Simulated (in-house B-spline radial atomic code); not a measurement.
**Hg¹⁴⁺: excited configurations in jj coupling**

Wanted: excitation energies of Hg¹⁴⁺ as differences of total energies (ΔSCF).

Program: in-house B-spline radial atomic code version 1. Level of theory: Dirac-Hartree-Fock, average of configuration, Fermi nucleus, basis-set limit. These are calculated values, not measurements, unless marked.

## (1) What is computed

* element: mercury (Z = 80)
* charge: +14
* electrons: 66
* configuration: 1s2 2s2 2p6 3s2 3p6 3d10 4s2 4p6 4d10 4f14 5s2 5p-2 5p+2
* Hamiltonian: Dirac-Coulomb
* nucleus: Fermi, rms radius 5.465 fm

In configurations, a minus sign after the shell means j = l − 1/2 and a plus sign j = l + 1/2; the count of electrons follows.

The run's settings:

```ini
Z = 80
electrons = 66.0
configuration = 1s2 2s2 2p6 3s2 3p6 3d10 4s2 4p6 4d10 4f14 5s2 5p-2 5p+2
hamiltonian = dirac
method = hf
spin_polarised = False
nucleus = fermi
rms_radius = 5.4648
mass_number = 202
atomic_mass = 201.970643604
speed_of_light = 137.035999084
```

This reference run was done before. Its total energy is -19587.203755 hartree, and its levels are (the highest eight at most):

```
orbital  occupation  energy (eV)  <r> (bohr)
  4p3/2           4      -879.09      0.4332
  4d3/2           4      -677.84      0.4397
  4d5/2           6      -657.23      0.4501
  4f5/2           6      -396.61      0.4645
  4f7/2           8      -392.00      0.4699
  5s1/2           2      -391.04      0.8535
  5p1/2           2      -345.32      0.8938
  5p3/2           2      -322.27      0.9531
```

## (2) Configuration 1s2 2s2 2p6 3s2 3p6 3d10 4s2 4p6 4d10 4f14 5s2 5p+3 7g-1

Settings: those of step 1 with these lines changed.

```diff
@@ -2,3 +2,3 @@
 electrons = 66.0
-configuration = 1s2 2s2 2p6 3s2 3p6 3d10 4s2 4p6 4d10 4f14 5s2 5p-2 5p+2
+configuration = 1s2 2s2 2p6 3s2 3p6 3d10 4s2 4p6 4d10 4f14 5s2 5p+3 7g-1
 hamiltonian = dirac
```

Results of the run (chosen fields of its result record, rounded):

```text
status: converged
iterations: 10
energy [hartree]: {"total": -19576.0061622, "kinetic": 22567.2472895, "nuclear": -48643.4201969, "coulomb": 6854.17463963, "exact_exchange": -354.007894384}
breit [hartree]: {"gaunt": 25.29118, "retardation": -2.679782, "frequency_dependence": -0.4975039}
qed [hartree]: {"self_energy": 19.0006, "uehling": -3.909716, "wichmann_kroll": 0.173903}
recoil [hartree]: 0.03209753
total_with_corrections [hartree]: -19538.5953858
orbitals [hartree, bohr; first row names the columns]:
  - ["name", "occ", "eps", "<r>"]
  - ["1s1/2", 2.0, -3085.7375, 0.01659]
  - ["2s1/2", 2.0, -561.63357, 0.069208]
  - ["2p1/2", 2.0, -538.24296, 0.056994]
  - ["2p3/2", 4.0, -466.54636, 0.06562]
  - ["3s1/2", 2.0, -144.27616, 0.1797]
  - ["3p1/2", 2.0, -133.79345, 0.17034]
  - ["3p3/2", 4.0, -117.70485, 0.186]
  - ["3d3/2", 4.0, -100.62126, 0.16215]
  - ["3d5/2", 6.0, -97.20513, 0.16694]
  - ["4s1/2", 2.0, -41.610253, 0.39817]
  - ["4p1/2", 2.0, -37.038302, 0.40117]
  - ["4p3/2", 4.0, -33.12793, 0.43262]
  - ["4d3/2", 4.0, -25.69851, 0.43852]
  - ["4d5/2", 6.0, -24.963806, 0.44936]
  - ["4f5/2", 6.0, -15.364305, 0.46145]
  - ["4f7/2", 8.0, -15.209247, 0.4677]
  - ["5s1/2", 2.0, -14.935112, 0.84707]
  - ["5p3/2", 3.0, -12.41713, 0.94234]
  - ["7g7/2", 1.0, -2.384308, 4.0048]
sum_r [bohr^k]: {"-1": 608.0925, "1": 26.45797, "2": 30.976}
energy_minus_base [hartree]: 11.1975933
energy_minus_base_with_corrections [hartree]: 11.1688989
```

It took 2.2 s on 1 thread, shared host.

energy_minus_base is the energy less that of the reference run.

## (3) 1s2 2s2 2p6 3s2 3p6 3d10 4s2 4p6 4d10 4f-6 4f+7 5s2 5p-1 5p+3 7g+1

Settings: those of step 2 with these lines changed.

```diff
@@ -2,3 +2,3 @@
 electrons = 66.0
-configuration = 1s2 2s2 2p6 3s2 3p6 3d10 4s2 4p6 4d10 4f14 5s2 5p+3 7g-1
+configuration = 1s2 2s2 2p6 3s2 3p6 3d10 4s2 4p6 4d10 4f-6 4f+7 5s2 5p-1 5p+3 7g+1
 hamiltonian = dirac
```

From the record:

```text
status: converged
iterations: 10
energy [hartree]: {"total": -19574.5093889, "kinetic": 22569.4934811, "nuclear": -48614.9594519, "coulomb": 6822.5814241, "exact_exchange": -351.624842227}
breit [hartree]: {"gaunt": 25.32, "retardation": -2.683252, "frequency_dependence": -0.4973746}
qed [hartree]: {"self_energy": 19.00371, "uehling": -3.910307, "wichmann_kroll": 0.1739322}
recoil [hartree]: 0.03210928
total_with_corrections [hartree]: -19537.0705712
orbitals [hartree, bohr; first row names the columns]:
  - ["name", "occ", "eps", "<r>"]
  - ["1s1/2", 2.0, -3086.1287, 0.016591]
  - ["2s1/2", 2.0, -562.12746, 0.069213]
  - ["2p1/2", 2.0, -538.72944, 0.056997]
  - ["2p3/2", 4.0, -467.03306, 0.065626]
  - ["3s1/2", 2.0, -144.85852, 0.1797]
  - ["3p1/2", 2.0, -134.39519, 0.17034]
  - ["3p3/2", 4.0, -118.27361, 0.18598]
  - ["3d3/2", 4.0, -101.21093, 0.16218]
  - ["3d5/2", 6.0, -97.755345, 0.1669]
  - ["4s1/2", 2.0, -42.086158, 0.39717]
  - ["4p1/2", 2.0, -37.552008, 0.39979]
  - ["4p3/2", 4.0, -33.548202, 0.43117]
  - ["4d3/2", 4.0, -26.159075, 0.43642]
  - ["4d5/2", 6.0, -25.331948, 0.44705]
  - ["4f5/2", 6.0, -15.820463, 0.45573]
  - ["4f7/2", 7.0, -15.632928, 0.4617]
  - ["5s1/2", 2.0, -15.189969, 0.84054]
  - ["5p1/2", 1.0, -13.53846, 0.87599]
  - ["5p3/2", 3.0, -12.569706, 0.93425]
  - ["7g9/2", 1.0, -2.393821, 3.9849]
sum_r [bohr^k]: {"-1": 607.7367, "1": 26.69968, "2": 31.19873}
energy_minus_base [hartree]: 12.6943666
energy_minus_base_with_corrections [hartree]: 12.6937135
```

Wall time 2.4 s (1 thread, shared host).

## (4) Configuration 1s2 2s2 2p6 3s2 3p6 3d10 4s2 4p6 4d10 4f-6 4f+7 5s2 5p-1 5p+3 8s1

The run's settings:

```ini
Z = 80
electrons = 66.0
configuration = 1s2 2s2 2p6 3s2 3p6 3d10 4s2 4p6 4d10 4f-6 4f+7 5s2 5p-1 5p+3 8s1
hamiltonian = dirac
method = hf
spin_polarised = False
nucleus = fermi
rms_radius = 5.4648
mass_number = 202
atomic_mass = 201.970643604
speed_of_light = 137.035999084
```

From the record:

```text
status: converged
iterations: 10
energy [hartree]: {"total": -19575.3263412, "kinetic": 22570.6278342, "nuclear": -48618.3465135, "coulomb": 6824.03228226, "exact_exchange": -351.639944214}
breit [hartree]: {"gaunt": 25.32165, "retardation": -2.683439, "frequency_dependence": -0.4973477}
qed [hartree]: {"self_energy": 19.0052, "uehling": -3.910606, "wichmann_kroll": 0.173945}
recoil [hartree]: 0.03211179
total_with_corrections [hartree]: -19537.8848276
orbitals [hartree, bohr; first row names the columns]:
  - ["name", "occ", "eps", "<r>"]
  - ["1s1/2", 2.0, -3086.0938, 0.016591]
  - ["2s1/2", 2.0, -562.09816, 0.069213]
  - ["2p1/2", 2.0, -538.69847, 0.056997]
  - ["2p3/2", 4.0, -467.00274, 0.065626]
  - ["3s1/2", 2.0, -144.83454, 0.1797]
  - ["3p1/2", 2.0, -134.36979, 0.17034]
  - ["3p3/2", 4.0, -118.2488, 0.18598]
  - ["3d3/2", 4.0, -101.18494, 0.16218]
  - ["3d5/2", 6.0, -97.729624, 0.1669]
  - ["4s1/2", 2.0, -42.068865, 0.39717]
  - ["4p1/2", 2.0, -37.533303, 0.39981]
  - ["4p3/2", 4.0, -33.529947, 0.4312]
  - ["4d3/2", 4.0, -26.140684, 0.43647]
  - ["4d5/2", 6.0, -25.313198, 0.44708]
  - ["4f5/2", 6.0, -15.802002, 0.45583]
  - ["4f7/2", 7.0, -15.613269, 0.46173]
  - ["5s1/2", 2.0, -15.17716, 0.84025]
  - ["5p1/2", 1.0, -13.523927, 0.87586]
  - ["5p3/2", 3.0, -12.553635, 0.9341]
  - ["8s1/2", 1.0, -3.2107751, 3.5296]
sum_r [bohr^k]: {"-1": 607.7791, "1": 26.24466, "2": 26.89391}
energy_minus_base [hartree]: 11.8774143
energy_minus_base_with_corrections [hartree]: 11.879457
```

Run time: 2.2 s. Hardware: 1 thread, shared host.

## (5) Run with 1s2 2s2 2p6 3s2 3p6 3d10 4s2 4p6 4d10 4f-5 4f+8 5s2 5p+4 7d-1

The run's settings:

```ini
Z = 80
electrons = 66.0
configuration = 1s2 2s2 2p6 3s2 3p6 3d10 4s2 4p6 4d10 4f-5 4f+8 5s2 5p+4 7d-1
hamiltonian = dirac
method = hf
spin_polarised = False
nucleus = fermi
rms_radius = 5.4648
mass_number = 202
atomic_mass = 201.970643604
speed_of_light = 137.035999084
```

From the record:

```text
status: converged
iterations: 10
energy [hartree]: {"total": -19574.6585323, "kinetic": 22567.0871248, "nuclear": -48614.8483075, "coulomb": 6825.60284497, "exact_exchange": -352.500194579}
breit [hartree]: {"gaunt": 25.30744, "retardation": -2.683507, "frequency_dependence": -0.4989604}
qed [hartree]: {"self_energy": 19.00474, "uehling": -3.909959, "wichmann_kroll": 0.1739146}
recoil [hartree]: 0.03212577
total_with_corrections [hartree]: -19537.2327359
orbitals [hartree, bohr; first row names the columns]:
  - ["name", "occ", "eps", "<r>"]
  - ["1s1/2", 2.0, -3086.1162, 0.016591]
  - ["2s1/2", 2.0, -562.09853, 0.069213]
  - ["2p1/2", 2.0, -538.68721, 0.056998]
  - ["2p3/2", 4.0, -467.01012, 0.065625]
  - ["3s1/2", 2.0, -144.83111, 0.1797]
  - ["3p1/2", 2.0, -134.32203, 0.17033]
  - ["3p3/2", 4.0, -118.26993, 0.18598]
  - ["3d3/2", 4.0, -101.12791, 0.16209]
  - ["3d5/2", 6.0, -97.76514, 0.16696]
  - ["4s1/2", 2.0, -42.058455, 0.39709]
  - ["4p1/2", 2.0, -37.436589, 0.39996]
  - ["4p3/2", 4.0, -33.557852, 0.43043]
  - ["4d3/2", 4.0, -26.014149, 0.4363]
  - ["4d5/2", 6.0, -25.374654, 0.44685]
  - ["4f5/2", 5.0, -15.749448, 0.45547]
  - ["4f7/2", 8.0, -15.627314, 0.46137]
  - ["5s1/2", 2.0, -15.136291, 0.84058]
  - ["5p3/2", 4.0, -12.503455, 0.93413]
  - ["7d3/2", 1.0, -3.6447685, 2.9287]
sum_r [bohr^k]: {"-1": 607.7353, "1": 25.69904, "2": 22.75223}
energy_minus_base [hartree]: 12.5452232
energy_minus_base_with_corrections [hartree]: 12.5315488
```

It took 2 s on 1 thread, shared host.

## (6) 1s2 2s2 2p6 3s2 3p6 3d10 4s2 4p6 4d10 4f-6 4f+7 5s2 5p+4 8g+1

Settings: those of step 5 with these lines changed.

```diff
@@ -2,3 +2,3 @@
 electrons = 66.0
-configuration = 1s2 2s2 2p6 3s2 3p6 3d10 4s2 4p6 4d10 4f-5 4f+8 5s2 5p+4 7d-1
+configuration = 1s2 2s2 2p6 3s2 3p6 3d10 4s2 4p6 4d10 4f-6 4f+7 5s2 5p+4 8g+1
 hamiltonian = dirac
```

From the record:

```text
status: converged
iterations: 10
energy [hartree]: {"total": -19572.9860568, "kinetic": 22565.6475564, "nuclear": -48601.2851745, "coulomb": 6815.13531494, "exact_exchange": -352.483753642}
breit [hartree]: {"gaunt": 25.31135, "retardation": -2.683269, "frequency_dependence": -0.4989208}
qed [hartree]: {"self_energy": 19.00423, "uehling": -3.909968, "wichmann_kroll": 0.173915}
recoil [hartree]: 0.03212157
total_with_corrections [hartree]: -19535.5565971
orbitals [hartree, bohr; first row names the columns]:
  - ["name", "occ", "eps", "<r>"]
  - ["1s1/2", 2.0, -3086.286, 0.016591]
  - ["2s1/2", 2.0, -562.26495, 0.069212]
  - ["2p1/2", 2.0, -538.85431, 0.056998]
  - ["2p3/2", 4.0, -467.17662, 0.065624]
  - ["3s1/2", 2.0, -144.99176, 0.17969]
  - ["3p1/2", 2.0, -134.51176, 0.17036]
  - ["3p3/2", 4.0, -118.41357, 0.18596]
  - ["3d3/2", 4.0, -101.34021, 0.16217]
  - ["3d5/2", 6.0, -97.890276, 0.1669]
  - ["4s1/2", 2.0, -42.219027, 0.39709]
  - ["4p1/2", 2.0, -37.652749, 0.39994]
  - ["4p3/2", 4.0, -33.692357, 0.43045]
  - ["4d3/2", 4.0, -26.278702, 0.43608]
  - ["4d5/2", 6.0, -25.466438, 0.447]
  - ["4f5/2", 6.0, -15.942466, 0.45509]
  - ["4f7/2", 7.0, -15.764302, 0.46157]
  - ["5s1/2", 2.0, -15.289694, 0.84038]
  - ["5p3/2", 4.0, -12.653199, 0.93387]
  - ["8g9/2", 1.0, -1.8301322, 5.4392]
sum_r [bohr^k]: {"-1": 607.5658, "1": 28.20134, "2": 46.8148}
energy_minus_base [hartree]: 14.2176986
energy_minus_base_with_corrections [hartree]: 14.2076876
```

Run time: 2.2 s. Hardware: 1 thread, shared host.

## (7) 1s2 2s2 2p6 3s2 3p6 3d10 4s2 4p6 4d10 4f14 5s2 5p-1 5p+3

Settings: those of step 6 with these lines changed.

```diff
@@ -2,3 +2,3 @@
 electrons = 66.0
-configuration = 1s2 2s2 2p6 3s2 3p6 3d10 4s2 4p6 4d10 4f-6 4f+7 5s2 5p+4 8g+1
+configuration = 1s2 2s2 2p6 3s2 3p6 3d10 4s2 4p6 4d10 4f14 5s2 5p-1 5p+3
 hamiltonian = dirac
```

From the record:

```text
status: converged
iterations: 10
energy [hartree]: {"total": -19586.3690746, "kinetic": 22580.0947875, "nuclear": -48716.3424847, "coulomb": 6904.50845652, "exact_exchange": -354.629833915}
breit [hartree]: {"gaunt": 25.31275, "retardation": -2.68224, "frequency_dependence": -0.4970554}
qed [hartree]: {"self_energy": 19.00082, "uehling": -3.909847, "wichmann_kroll": 0.1739118}
recoil [hartree]: 0.03209616
total_with_corrections [hartree]: -19548.938637
orbitals [hartree, bohr; first row names the columns]:
  - ["name", "occ", "eps", "<r>"]
  - ["1s1/2", 2.0, -3084.8439, 0.016591]
  - ["2s1/2", 2.0, -560.79509, 0.06921]
  - ["2p1/2", 2.0, -537.40727, 0.056994]
  - ["2p3/2", 4.0, -465.70353, 0.065623]
  - ["3s1/2", 2.0, -143.47978, 0.17971]
  - ["3p1/2", 2.0, -133.00819, 0.17034]
  - ["3p3/2", 4.0, -116.9069, 0.18602]
  - ["3d3/2", 4.0, -99.821295, 0.16217]
  - ["3d5/2", 6.0, -96.402423, 0.16696]
  - ["4s1/2", 2.0, -40.850776, 0.39835]
  - ["4p1/2", 2.0, -36.303492, 0.40121]
  - ["4p3/2", 4.0, -32.368568, 0.43302]
  - ["4d3/2", 4.0, -24.949222, 0.43937]
  - ["4d5/2", 6.0, -24.206425, 0.45007]
  - ["4f5/2", 6.0, -14.616505, 0.46377]
  - ["4f7/2", 8.0, -14.456827, 0.46979]
  - ["5s1/2", 2.0, -14.392432, 0.8535]
  - ["5p1/2", 1.0, -12.771038, 0.89205]
  - ["5p3/2", 3.0, -11.850944, 0.95247]
sum_r [bohr^k]: {"-1": 609.004, "1": 23.42917, "2": 13.69385}
energy_minus_base [hartree]: 0.834680848
energy_minus_base_with_corrections [hartree]: 0.825647593
```

It took 1.8 s on 1 thread, shared host.

## (8) All configurations in order

| net move | configuration | energy above the reference (eV) | with Breit, QED, recoil (eV) | largest <r> (bohr) |
| --- | --- | --- | --- | --- |
| 5p1/2 → 5p3/2 | 1s2 2s2 2p6 3s2 3p6 3d10 4s2 4p6 4d10 4f14 5s2 5p-1 5p+3 | 22.713 | 22.467 | 0.952 |
| 2×5p1/2 → 5p3/2, 7g7/2 | 1s2 2s2 2p6 3s2 3p6 3d10 4s2 4p6 4d10 4f14 5s2 5p+3 7g-1 | 304.70 | 303.92 | 4.00 |
| 4f7/2, 5p1/2 → 5p3/2, 8s | 1s2 2s2 2p6 3s2 3p6 3d10 4s2 4p6 4d10 4f-6 4f+7 5s2 5p-1 5p+3 8s1 | 323.20 | 323.26 | 3.53 |
| 4f5/2, 2×5p1/2 → 2×5p3/2, 7d3/2 | 1s2 2s2 2p6 3s2 3p6 3d10 4s2 4p6 4d10 4f-5 4f+8 5s2 5p+4 7d-1 | 341.37 | 341.00 | 2.93 |
| 4f7/2, 5p1/2 → 5p3/2, 7g9/2 | 1s2 2s2 2p6 3s2 3p6 3d10 4s2 4p6 4d10 4f-6 4f+7 5s2 5p-1 5p+3 7g+1 | 345.43 | 345.41 | 3.98 |
| 4f7/2, 2×5p1/2 → 2×5p3/2, 8g9/2 | 1s2 2s2 2p6 3s2 3p6 3d10 4s2 4p6 4d10 4f-6 4f+7 5s2 5p+4 8g+1 | 386.88 | 386.61 | 5.44 |

At the bottom stands 5p1/2 → 5p3/2 (22.713 eV), at the top 4f7/2, 2×5p1/2 → 2×5p3/2, 8g9/2 (386.88 eV). Koopmans' estimate of the ionisation threshold is 322.27 eV; 3 configurations exceed it by over 2 % and could autoionise. These are averages over configurations, without correlation, not spectroscopic levels.
